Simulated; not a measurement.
# C2H7BO: vertical spin-state energies in Python

A script is to give vertical spin-state energies; the system is C2H7BO. SMILES: CCBO.

Program: an electronic-structure code through its Python package. Level of theory: r2SCAN/def2-SVPD. These are calculated values, not measurements.

### Step 1. The system

Bond lengths: C1–C2 1.465 Å, C2–B3 1.584 Å, B3–O4 1.427 Å, C1–H5 1.156 Å, C1–H6 1.158 Å, C1–H7 1.128 Å, C2–H8 1.066 Å, C2–H9 1.153 Å, B3–H10 1.197 Å, O4–H11 1.023 Å. Angles (14 of 16 angles, heavy atoms first): C1–C2–B3 109.7°, C2–B3–O4 123.8°, C1–C2–H8 111.3°, C1–C2–H9 108.5°, B3–C2–H8 108.6°, B3–C2–H9 111.0°, C2–C1–H5 112.4°, C2–C1–H6 111.7°, C2–C1–H7 114.3°, C2–B3–H10 118.7°, O4–B3–H10 117.1°, B3–O4–H11 102.6°, H8–C2–H9 107.8°, H5–C1–H6 104.3°.

The script holds or builds the structure itself.

### Step 2. Script

c2h7bo.py

```python
# -*- coding: utf-8 -*-
import logging
import sys

import dft as az

logging.basicConfig(stream=sys.stdout, format='%(levelname)s %(message)s')
log = logging.getLogger('c2h7bo')
log.setLevel(logging.INFO)

BASIS = 'def2-SVPD'
FUNCTIONAL = 'r2scan'


def main():
    geometry = (
        az.Crystal.molecule()
        .atom('C', [-0.5642, 1.1781, 0.1575])
        .atom('C', [-0.0407, -0.0714, 0.7143])
        .atom('B', [0.8325, -0.8167, -0.3774])
        .atom('O', [0.5897, -2.1547, -0.8098])
        .atom('H', [-1.25, 1.0011, -0.7555])
        .atom('H', [-1.2361, 1.737, 0.9167])
        .atom('H', [0.2303, 1.9196, -0.1454])
        .atom('H', [-0.8292, -0.7196, 1.0201])
        .atom('H', [0.5896, 0.1802, 1.647])
        .atom('H', [1.8276, -0.2852, -0.7783])
        .atom('H', [-0.0842, -2.0255, -1.5686])
    )

    setup = (
        geometry.calculation()
        .basis(gaussian=BASIS)
        .functional(FUNCTIONAL)
    )
    found = {}
    for unpaired in [0, 2]:
        report = setup.spin('collinear', total=unpaired).run().report
        s = unpaired / 2
        found[unpaired] = report['free_energy_ev']
        log.info(f'2S+1 = {unpaired + 1}: E = {found[unpaired]:.5f} eV, <S^2> = {abs(report["mean_field"]["state"]["spin_squared"]):.3f} (pure state {s * (s + 1):.2f})')
    lowest = min(found, key=found.get)
    for unpaired, e in found.items():
        log.info(f'multiplicity {unpaired + 1}: {(e - found[lowest]):.3f} eV above the lowest')


if __name__ == '__main__':
    main()
```

### Step 3. What the engine is handed

The package turns the script's settings into the engine's input (first run):

```yaml
crystal:
  periodic: [false, false, false]
  atoms:
    - { symbol: C, position_ang: [-0.5642, 1.1781, 0.1575] }
    - { symbol: C, position_ang: [-0.0407, -0.0714, 0.7143] }
    - { symbol: B, position_ang: [0.8325, -0.8167, -0.3774] }
    - { symbol: O, position_ang: [0.5897, -2.1547, -0.8098] }
    - { symbol: H, position_ang: [-1.25, 1.0011, -0.7555] }
    - { symbol: H, position_ang: [-1.2361, 1.737, 0.9167] }
    - { symbol: H, position_ang: [0.2303, 1.9196, -0.1454] }
    - { symbol: H, position_ang: [-0.8292, -0.7196, 1.0201] }
    - { symbol: H, position_ang: [0.5896, 0.1802, 1.647] }
    - { symbol: H, position_ang: [1.8276, -0.2852, -0.7783] }
    - { symbol: H, position_ang: [-0.0842, -2.0255, -1.5686] }
basis:
  gaussian:
    orbitals: def2-SVPD
hamiltonian:
  xc: r2scan
magnetization:
  spin_polarized: true
  initial_magnetization: 0.0
```

### Step 4. Launch

Launch:

```sh
$ python c2h7bo.py
```

Output:

```text
INFO 2S+1 = 1: E = -4905.49594 eV, <S^2> = 0.000 (pure state 0.00)
INFO 2S+1 = 3: E = -4901.37066 eV, <S^2> = 2.007 (pure state 2.00)
INFO multiplicity 1: 0.000 eV above the lowest
INFO multiplicity 3: 4.125 eV above the lowest
```

Wall time 27 s (1 thread of Arm Neoverse V1, shared host); peak memory 0.29 GiB.

### Step 5. What changed from run to run

The engine's inputs for the other runs:

Run 2, against run 1:

```diff
@@ -22 +22 @@
-  initial_magnetization: 0.0
+  initial_magnetization: 2.0
```

### Step 6. The runs side by side

From the records of these 2 runs:

```csv
run,2S+1,energy from run 1 (eV),<S²>,SCF cycles,CPU time (s)
1,1,0.0000,0.00,17,12
2,3,4.1253,2.01,19,14
```

### Step 7. What came out

| quantity | value |
| --- | --- |
| runs compared | 2 |
| lowest | run 1 (2S+1 = 1) |
| next above it by | 4.125 eV |

What this shows: In order: multiplicity 1 (+0.00 eV) and multiplicity 3 (+4.13 eV), all at the one geometry. The geometry is a force-field or estimated start, not a minimum of this method, and the basis set is short of its limit. All parts are taken at fixed geometry, without zero-point energy.
